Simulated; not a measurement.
# MgZn2TeSe2: further runs on a relaxed guess

Aim: for this structure of MgZn2TeSe2, compute bands, density of states and charges.

Computed with an electronic-structure code (DFT PBE, scalar-relativistic, plane waves, PAW, unless a step's input says otherwise).

1 further run of the same task is left out (set aside as unsound or not needed).

**1. The system as given**

The structure is tetragonal, space group I4/mmm (No. 139). The conventional cell has a = 4.718 Å, b = 4.718 Å, c = 14.646 Å, α = 90.00°, β = 90.00°, γ = 90.00°. Mg (site symmetry 4/mmm) has 4 Te at 3.34 Å as nearest neighbours. Around Zn (site symmetry 4mm) lie 4 Se at 2.54 Å and 1 Te at 2.72 Å. Te (site symmetry 4/mmm) has 2 Zn at 2.72 Å and 4 Mg at 3.34 Å as nearest neighbours. Se (site symmetry -4m2) has 4 Zn at 2.54 Å as nearest neighbours.

As a file:

```
Mg Zn Te Se
1.0
    -2.35900    2.35900    7.32292
     2.35900   -2.35900    7.32292
     2.35900    2.35900   -7.32292
Mg Zn Te Se
1 2 1 2
Direct
  0.50000 0.50000 0.00000
  0.18602 0.18602 0.00000
  0.81398 0.81398 0.00000
  0.00000 0.00000 0.00000
  0.75000 0.25000 0.50000
  0.25000 0.75000 0.50000
```

The cell was relaxed beforehand at this level, from a database cell with other species swapped in; it is a trial structure. At a tolerance of 0.05 Å it has space group I4/mmm (No. 139); it has 27.17 Å³/atom, an uncorrected energy of -0.26 eV/atom over the elements.

**2. Static run: bands, density of states and charges**

input.yaml

```yaml
crystal:
  lattice:
    - [-2.3589999548, 2.3589999548, 7.3229218487]
    - [2.3589999548, -2.3589999548, 7.3229218487]
    - [2.3589999548, 2.3589999548, -7.3229218487]
  atoms:
    - { symbol: Mg, position: [0.5, 0.5, 0.0] }
    - { symbol: Zn, position: [0.1860187125, 0.1860187125, 0.0] }
    - { symbol: Zn, position: [0.8139812875, 0.8139812875, 0.0] }
    - { symbol: Te, position: [0.0, 0.0, 0.0] }
    - { symbol: Se, position: [0.75, 0.25, 0.5] }
    - { symbol: Se, position: [0.25, 0.75, 0.5] }
basis:
  ecutwfc: 420
kpoints:
  mp_grid: { grid: [12, 12, 12] }
  band_path:
    path:
      - [[0.0, 0.0, 0.0], [0.0, 0.0, 0.5], [0.25, 0.25, 0.25], [0.0, 0.5, 0.0], [0.0, 0.0, 0.0], [0.5, 0.5, -0.5], [0.27594341, 0.72405659, -0.27594341]]
      - [[-0.27594341, 0.27594341, 0.27594341], [0.0, 0.0, 0.0]]
      - [[0.0, 0.0, 0.5], [-0.05188682, 0.05188682, 0.5]]
      - [[0.5, 0.5, -0.05188682], [0.5, 0.5, -0.5]]
    npoints: 14
hamiltonian:
  xc: pbe
scf:
  occupations: { method: gaussian, width: 0.1 }
  n_extra_bands: 15
output:
  forces: true
  stress: true
  eigenvalues: true
  populations: true
  dos: { projected: true, de: 0.02, nscf_kmesh: { grid: [15, 15, 15] } }
  bader: true
```

Run with:

```console
dft run input.yaml --threads 1 --pin off --max-ram 2560MiB --backend cpu --events-out ev --progress --plain --runs-dir out
```

Log:

```text
Warning: RAYON_NUM_THREADS=1 ignored (pool sized by the plan → 1); use --threads N
basis.fft_grid_basis auto: the FFT boxes are laid along the combinations [[1, 0, 1], [0, 1, 1], [0, 0, 1]] of the cell's own vectors, 4.718, 4.718 and 8.047 Å long. The dense box has 32×32×54 points. Along the cell's own vectors, as sized, it would have 54×54×54, 2.85 times as many. Of the 16 symmetry operations that the crystal satisfies within crystal.symmetry.tolerance (time reversal apart; of a slab, those that keep its plane) the dense box along the cell's own vectors carries 16, and the one as laid loses 12 of those. basis.fft_grid_basis: typed keeps the cell's own vectors: state it where this run's energies or levels are differenced outside the engine with another run's, or held beside a run that keeps those vectors.
scf.n_extra_bands = 15 over 41 filled bands (N_el = 82.0): the run solves 56 bands
Engine: dft, x86_64-unknown-linux-gnu
Pseudopotentials: kind: paw
Pseudopotential: Mg, paw, valence charge 10, recommended cutoff 420 eV (normal), Mg.paw
Pseudopotential: Zn, paw, valence charge 12, recommended cutoff 420 eV (normal), Zn.paw
Pseudopotential: Te, paw, valence charge 16, recommended cutoff 420 eV (normal), Te.paw
Pseudopotential: Se, paw, valence charge 16, recommended cutoff 420 eV (normal), Se.paw
Functional definition: PBE
  parameter kappa = 0.804
  parameter beta = 0.06672455060314922
  exchange = pbe_x(kappa = kappa, mu = beta*pi^2/3)
  correlation = pbe_c(beta = beta)
Crystal: 6 atoms, lattice volume = 163.005 Å³
Basis set: ecut = 420 eV, 3193 PW (Γ), FFT grids on a1+a3, a2+a3, a3, exchange–correlation on 64×64×108 points (8 copies of the dense FFT grid, shifted against one another)
Bands: 56, of which v1, the nominal top of the filled ones, is band 41 counted from 1 (40 counted from 0)
Symmetry: 16 space group operations
Space group: I4/mmm (ITA 139), of the structure as read, at distance tolerance 5.5e-5 Å
k-points: 163 of 1728
Non-local potential: Mg, projectors of the file, l = 0: 3, l = 1: 2, l = 2: 1
Non-local potential: Zn, projectors of the file, l = 0: 2, l = 1: 2, l = 2: 3, l = 3: 1
Non-local potential: Te, projectors of the file, l = 0: 2, l = 1: 2, l = 2: 2, l = 3: 2
Non-local potential: Se, projectors of the file, l = 0: 2, l = 1: 2, l = 2: 3, l = 3: 1
PAW form: soft (Blöchl's): semilocal exchange-correlation on the pseudo side does not see the compensation charge
PAW one-centre angular grid: Mg, 110 points (default); XC on 64 Gauss nodes
PAW one-centre angular grid: Zn, 590 points (default); XC on 64 Gauss nodes
PAW one-centre angular grid: Te, 590 points (default); XC on 64 Gauss nodes
PAW one-centre angular grid: Se, 590 points (default); XC on 64 Gauss nodes
Initial density: superposition of atomic densities (neutral atoms: chi_scale 0, normalization atom), corrected by the library's trained network
Initial wavefunctions: pseudopotential atomic-orbital guess
Functional: x = pbe(κ = 0.804, μ = 0.2195149727645171), c = pbe(β = 0.06672455060314922)
SCF iter   1: F=—  HF=-26481.550139 eV  |F-HF|=—  |Δ(HF+E_count)|=         —  Δρ=2.57e-3  dr2=4.01e-2  ethr=1.77e-3  ⟨swp⟩=7.0  Hψ=40462  notcnv=0  defer=594
preconditioner: auto → LDOS  [metal: Δε(μ)=0.012 eV  Ē_g=11.270 eV  σ=0.100 eV  W_gap=0.07  n_scr=32 (ndim 8)  ℏωp=19.3 eV  f_vac=0.104  D(μ)=2.44/eV (n_scr^D=10)  β→1.0]
SCF iter   2: F=—  HF=-26481.542384 eV  |F-HF|=—  |Δ(HF+E_count)|=   7.76e-3  Δρ=7.18e-4  dr2=2.05e-3  ethr=4.89e-5  ⟨swp⟩=2.0  Hψ=12740  notcnv=0  defer=734
SCF iter   3: F=—  HF=-26481.542396 eV  |F-HF|=—  |Δ(HF+E_count)|=   1.24e-5  Δρ=5.37e-4  dr2=3.65e-4  ethr=2.50e-6  ⟨swp⟩=2.0  Hψ=14378  notcnv=0  defer=734
SCF iter   4: F=—  HF=-26481.542258 eV  |F-HF|=—  |Δ(HF+E_count)|=   1.38e-4  Δρ=3.27e-4  dr2=1.04e-4  ethr=4.45e-7  ⟨swp⟩=2.0  Hψ=14398  notcnv=0  defer=734
SCF iter   5: F=—  HF=-26481.542205 eV  |F-HF|=—  |Δ(HF+E_count)|=   5.28e-5  Δρ=4.54e-5  dr2=7.45e-6  ethr=1.26e-7  ⟨swp⟩=2.0  Hψ=10876  notcnv=0  defer=734
SCF iter   6: F=—  HF=-26481.542171 eV  |F-HF|=—  |Δ(HF+E_count)|=   3.47e-5  Δρ=1.37e-5  dr2=2.58e-7  ethr=9.09e-9  ⟨swp⟩=2.0  Hψ=14400  notcnv=0  defer=734
SCF iter   7: F=-26481.542171 eV  HF=-26481.542171 eV  |F-HF|=1.07e-8  |Δ(HF+E_count)|=   2.54e-7  Δρ=2.44e-6  dr2=9.17e-9  ethr=1.22e-10  ⟨swp⟩=12.3  Hψ=50746  notcnv=0
SCF 1 converged in 7 iterations: F = -26481.542171 eV  dr2 = 9.17e-9
NSCF: frozen V_eff on 130 k-points
NSCF: frozen V_eff on 288 k-points
SCF converged after 7 iterations
Free energy (F): -26481.542171 eV
Harris-Foulkes:  -26481.542171 eV  (|F-HF|=1.07e-8)
Internal energy: -26481.530081 eV  (E = F + TS)
E sigma→0 (E₀):  -26481.536126 eV
Entropy (-TS):   -0.012090 eV (-2.015 meV/atom)
Fermi energy:    6.655952 eV
--- Per-component energies (eV) ---
  E_band       = -1463.463253
  E_kinetic    = 752.727413
  E_local      = -13257.717734  (includes V_loc(G=0)·N_el)
  E_nonlocal   = -176.503038
  E_hartree    = 6212.883887
  E_xc         = -633.628293
  E_vxc        = -438.617803  (∫ρ·V_xc dr)
  E_paw        = -12435.717329  (= ΣΔE_a)
  E_vpaw       = -769.118073  (= ΣTr[D̂ρ^β])
  E_aug_tail   = -0.002085  (compensation charges beyond the density's cutoff)
  E_ewald      = -6943.572903
  E_smearing   = -0.012090  (= −TS)
  E_closure    = -0.000000  (closes the sum)
  Σ components = -26481.542171   (vs F -26481.542171, Δ=0.00e0)
--- Forces (eV/Å), atoms counted from 1 ---
  atom   1  Mg     0.00000000     0.00000000     0.00000000
  atom   2  Zn     0.00000000     0.00000000     0.00064999
  atom   3  Zn     0.00000000     0.00000000    -0.00064999
  atom   4  Te     0.00000000     0.00000000    -0.00000000
  atom   5  Se    -0.00000000     0.00000000     0.00000000
  atom   6  Se     0.00000000    -0.00000000     0.00000000
  max |Σ_I F_I| component: 2.04e-17 eV/Å
--- Stress (GPa, compression-positive) ---
       -0.001087       0.000000       0.000000
        0.000000      -0.001087       0.000000
        0.000000      -0.000000       0.001027
  P = ⅓ Tr σ = -0.0004 GPa (-0.004 kbar)
--- Band table (eV; the first three rows and the last of 163) ---
  k-point 0: bands = ["-70.8795", "-40.8653", "-40.8635", "-40.8620", "-40.8565", "-40.8051", "-40.8051", "-40.8043", "-40.8043", "-40.7868", "-40.7848", "-37.6819", "-37.6138", "-37.6138", "-30.1860", "-30.1701", "-30.1701", "-30.1563", "-30.1562", "-7.3866", "-5.4564", "-4.5971", "-0.7360", "-0.7360", "-0.6914", "-0.5954", "-0.5032", "-0.5032", "-0.4516", "-0.3357", "-0.3278", "0.0782", "0.9940", "2.3901", "2.3901", "4.6134", "4.6134", "5.4682", "5.6968", "5.7020", "5.9212", "5.9212", "6.5553", "7.1438", "10.5936", "10.8097", "10.9693", "11.5345", "11.5345", "12.7322", "12.7322", "13.0613", "13.0613", "13.1158", "14.0481", "14.2802"]
  k-point 1: bands = ["-70.8795", "-40.8652", "-40.8635", "-40.8618", "-40.8567", "-40.8051", "-40.8051", "-40.8044", "-40.8043", "-40.7867", "-40.7849", "-37.6819", "-37.6138", "-37.6138", "-30.1860", "-30.1701", "-30.1701", "-30.1562", "-30.1562", "-7.3271", "-5.5188", "-4.5784", "-0.7484", "-0.7270", "-0.6750", "-0.6062", "-0.5251", "-0.4913", "-0.4346", "-0.3382", "-0.3286", "0.0247", "0.9987", "2.2797", "2.6515", "4.1904", "4.4231", "5.0420", "5.4379", "5.6285", "6.0603", "6.3505", "6.9117", "7.6248", "10.7329", "10.7605", "10.7636", "11.3757", "11.7670", "12.1892", "12.3124", "13.0554", "13.2122", "13.6474", "14.4042", "14.5327"]
  k-point 2: bands = ["-70.8795", "-40.8651", "-40.8637", "-40.8613", "-40.8572", "-40.8051", "-40.8049", "-40.8046", "-40.8043", "-40.7865", "-40.7850", "-37.6819", "-37.6138", "-37.6138", "-30.1860", "-30.1701", "-30.1701", "-30.1562", "-30.1561", "-7.1556", "-5.6802", "-4.5286", "-0.7646", "-0.7039", "-0.6480", "-0.6239", "-0.5641", "-0.4706", "-0.4128", "-0.3472", "-0.3300", "-0.0864", "0.9411", "2.1578", "3.3584", "3.5124", "3.9003", "4.0232", "5.3346", "5.4512", "6.3313", "7.2831", "7.8332", "8.0353", "10.1010", "10.3724", "11.0439", "11.2744", "11.6474", "12.1690", "12.3418", "12.7692", "13.6739", "14.5562", "14.6399", "15.0380"]
  k-point 162: bands = ["-70.8795", "-40.8653", "-40.8635", "-40.8620", "-40.8565", "-40.8051", "-40.8051", "-40.8043", "-40.8043", "-40.7868", "-40.7848", "-37.6819", "-37.6138", "-37.6138", "-30.1860", "-30.1701", "-30.1701", "-30.1562", "-30.1562", "-7.3729", "-5.4566", "-4.6569", "-0.7420", "-0.7420", "-0.6204", "-0.5948", "-0.5711", "-0.4915", "-0.4915", "-0.4515", "-0.3357", "0.0782", "2.3177", "2.3177", "2.4823", "2.8908", "4.8848", "4.8848", "5.4861", "5.7485", "5.7854", "5.7854", "7.2636", "8.9844", "9.5742", "10.1574", "10.4943", "10.4943", "11.3251", "12.6889", "12.6889", "13.3697", "13.5152", "13.8411", "15.7228", "15.7228"]
--- Löwdin populations: 6 sites ---
  site symbol       q [e]
     0     Mg      9.0046
     1     Zn     10.7867
     2     Zn     10.7867
     3     Te     16.9866
     4     Se     16.9294
     5     Se     16.9294
  spilling = 0.007031 (of n_electrons = 82.000000)
--- Bader charges: 6 sites ---
  site symbol  charge [e]  shift [e]
     0     Mg      1.2025     0.0001
     1     Zn      0.6886     0.0023
     2     Zn      0.6886     0.0023
     3     Te     -1.1661     0.0013
     4     Se     -0.7068     0.0016
     5     Se     -0.7068     0.0016
  estimated error of the sums over rays = 3.7e-4 e
```

Wall time 4.1 min (1 thread of Intel Xeon Platinum 8375C at 2.90GHz (Ice Lake), shared host); peak memory 1.8 GiB.

Site by site:

| atom | Löwdin electrons | Bader charge (e) | Bader volume (Å³) |
| --- | --- | --- | --- |
| Mg1 | 9.00 | +1.20 | 19.7 |
| Zn2 | 10.79 | +0.69 | 14.8 |
| Zn3 | 10.79 | +0.69 | 14.8 |
| Te4 | 16.99 | -1.17 | 52.3 |
| Se5 | 16.93 | -0.71 | 30.6 |
| Se6 | 16.93 | -0.71 | 30.6 |

The Löwdin counts miss 0.58 of the 82 electrons, which the atomic orbitals do not span, so they are no charges.

From bands.tsv, the levels nearest the Fermi level at the path's corners, in eV from the Fermi level:

```tsv
point	band 38	band 39	band 40	band 41	band 42	band 43	band 44	band 45
Γ	-1.19	-0.96	-0.95	-0.73	-0.73	-0.10	0.49	3.94
X	-2.70	-1.89	-1.12	0.68	0.68	1.51	2.44	3.24
P	-2.23	-2.23	-1.04	0.68	0.68	1.09	3.42	3.87
N	-2.77	-2.57	-1.49	-1.44	2.04	2.08	2.29	2.92
Γ	-1.19	-0.96	-0.95	-0.73	-0.73	-0.10	0.49	3.94
M	-1.77	-1.17	-0.91	-0.87	-0.87	0.61	2.33	2.92
S	-2.66	-2.35	-1.82	-1.46	1.87	2.27	2.31	2.86
S0	-2.66	-2.35	-1.82	-1.46	1.87	2.27	2.31	2.86
Γ	-1.19	-0.96	-0.95	-0.73	-0.73	-0.10	0.49	3.94
X	-2.70	-1.89	-1.12	0.68	0.68	1.51	2.44	3.24
R	-2.67	-1.95	-0.99	0.44	0.64	1.60	2.28	3.46
G	-2.67	-1.95	-0.99	0.44	0.64	1.60	2.28	3.46
M	-1.77	-1.17	-0.91	-0.87	-0.87	0.61	2.33	2.92
```

Counts of states by energy window (eV from the Fermi level), total and by projection:

| from | to | total | Zn 4s | Zn 3d | Te 5p | Se 4p |
| --- | --- | --- | --- | --- | --- | --- |
| -7 | -6 | 4.00 | 0.08 | 3.66 | 0.03 | 0.15 |
| -6 | -5 | 2.02 | 0.53 | 0.26 | 0.24 | 0.87 |
| -5 | -4 | 2.18 | 0.24 | 0.13 | 0.42 | 1.14 |
| -4 | -3 | 3.73 | 0.14 | 0.12 | 1.42 | 1.58 |
| -3 | -2 | 3.86 | 0.08 | 0.09 | 1.40 | 1.94 |
| -2 | -1 | 4.04 | 0.03 | 0.11 | 1.37 | 2.31 |
| -1 | 0 | 1.86 | 0.04 | 0.05 | 0.10 | 1.24 |
| 0 | 1 | 1.76 | 0.12 | 0.02 | 0.29 | 0.54 |
| 1 | 2 | 1.85 | 0.51 | 0.00 | 0.15 | 0.29 |
| 2 | 3 | 2.83 | 0.50 | 0.00 | 0.06 | 0.31 |
| 3 | 4 | 2.69 | 0.25 | 0.00 | 0.08 | 0.13 |
| 4 | 5 | 4.43 | 0.40 | 0.00 | 0.14 | 0.21 |
| 5 | 6 | 4.04 | 0.24 | 0.00 | 0.09 | 0.15 |

A further 60 or so states lie below the table's range.

**3. Variant: mp_grid.grid [4, 4, 4], mixing.algorithm msr1, mixing.beta 0.1, mixing.ndim 16**

input.yaml

```yaml
crystal:
  lattice:
    - [-2.3589999548, 2.3589999548, 7.3229218487]
    - [2.3589999548, -2.3589999548, 7.3229218487]
    - [2.3589999548, 2.3589999548, -7.3229218487]
  atoms:
    - { symbol: Mg, position: [0.5, 0.5, 0.0] }
    - { symbol: Zn, position: [0.1860187125, 0.1860187125, 0.0] }
    - { symbol: Zn, position: [0.8139812875, 0.8139812875, 0.0] }
    - { symbol: Te, position: [0.0, 0.0, 0.0] }
    - { symbol: Se, position: [0.75, 0.25, 0.5] }
    - { symbol: Se, position: [0.25, 0.75, 0.5] }
basis:
  ecutwfc: 420
kpoints:
  mp_grid: { grid: [4, 4, 4] }
hamiltonian:
  xc: pbe
scf:
  occupations: { method: gaussian, width: 0.1 }
  mixing: { algorithm: msr1, beta: 0.1, ndim: 16 }
output:
  forces: true
  eigenvalues: true
  stress: true
```

Run with:

```console
dft run input.yaml --threads 1 --pin off --max-ram 2560MiB --backend cpu --events-out ev --progress --plain --runs-dir out
```

Log, shortened:

```text
Warning: RAYON_NUM_THREADS=1 ignored (pool sized by the plan → 1); use --threads N
[...]
[... 6 set-up lines as earlier in the session ...]
[...]
Crystal: 6 atoms, lattice volume = 163.005 Å³
Basis set: ecut = 420 eV, 3193 PW (Γ), FFT grids on a1+a3, a2+a3, a3, exchange–correlation on 64×64×108 points (8 copies of the dense FFT grid, shifted against one another)
Bands: 50, of which v1, the nominal top of the filled ones, is band 41 counted from 1 (40 counted from 0)
[... 1 set-up line as earlier in the session ...]
[...]
SCF iter  10: F=-26481.492166 eV  HF=-26481.492166 eV  |F-HF|=1.64e-10  |Δ(HF+E_count)|=   9.54e-9  Δρ=1.99e-6  dr2=9.94e-9  ethr=1.22e-10  ⟨swp⟩=10.5  Hψ=2928  notcnv=0
[...]
SCF converged after 10 iterations
Free energy (F): -26481.492166 eV
[...]
E sigma→0 (E₀):  -26481.477952 eV
Entropy (-TS):   -0.028429 eV (-4.738 meV/atom)
Fermi energy:    6.724506 eV
[...]
--- Forces (eV/Å), atoms counted from 1 ---
  atom   1  Mg     0.00000000     0.00000000     0.00000000
  atom   2  Zn    -0.00000000     0.00000000     0.04944992
  atom   3  Zn     0.00000000     0.00000000    -0.04944992
  atom   4  Te     0.00000000     0.00000000    -0.00000000
  atom   5  Se     0.00000000     0.00000000     0.00000000
  atom   6  Se     0.00000000     0.00000000     0.00000000
[...]
--- Stress (GPa, compression-positive) ---
        0.018736       0.000000       0.000000
        0.000000       0.018736      -0.000000
        0.000000       0.000000       0.138063
  P = ⅓ Tr σ = 0.0585 GPa (0.585 kbar)
--- Band table (eV; the first three rows and the last of 13) ---
[...]
```

Run time: 8.1 s. Hardware: 1 thread of Intel Xeon Platinum 8375C at 2.90GHz (Ice Lake), shared host; peak memory 0.52 GiB.

| run | ending | energy change | pressure (GPa) | gap (eV) | force (eV/Å) | cycles | time |
| --- | --- | --- | --- | --- | --- | --- | --- |
| step 2 | converged | 0 | 0.0 | 0.00 | 0.00 | 7 | 4.1 min |
| variant | converged | +8.3 meV/atom | 0.1 | 0.00 | 0.05 | 10 | 8.1 s |

Changing the k-point mesh and mixing moves the energy by +8.3 meV/atom, and the largest force goes from 0.00 to 0.05 eV/Å. Sampling errors of the energy have no fixed sign. Of the settings changed, the mesh is the one that moves energies this far. These settings are too coarse to quote as the system's properties.

**4. Outcome**

| quantity | value |
| --- | --- |
| gap | none (metal) |
| states at the Fermi level | 1.36 per eV per cell |
| Bader charges | Mg +1.20, Zn +0.69, Te -1.17, Se -0.71 e |

There is no gap at this level. Of the projected weight within 0.25 eV of the Fermi level, the largest part is Se 4p (56 %) and Mg 3s (26 %). Bader charges reach 1.2 e, so charge transfer in this metal is strong. Spin-orbit coupling is left out, which matters for the bands of Te.
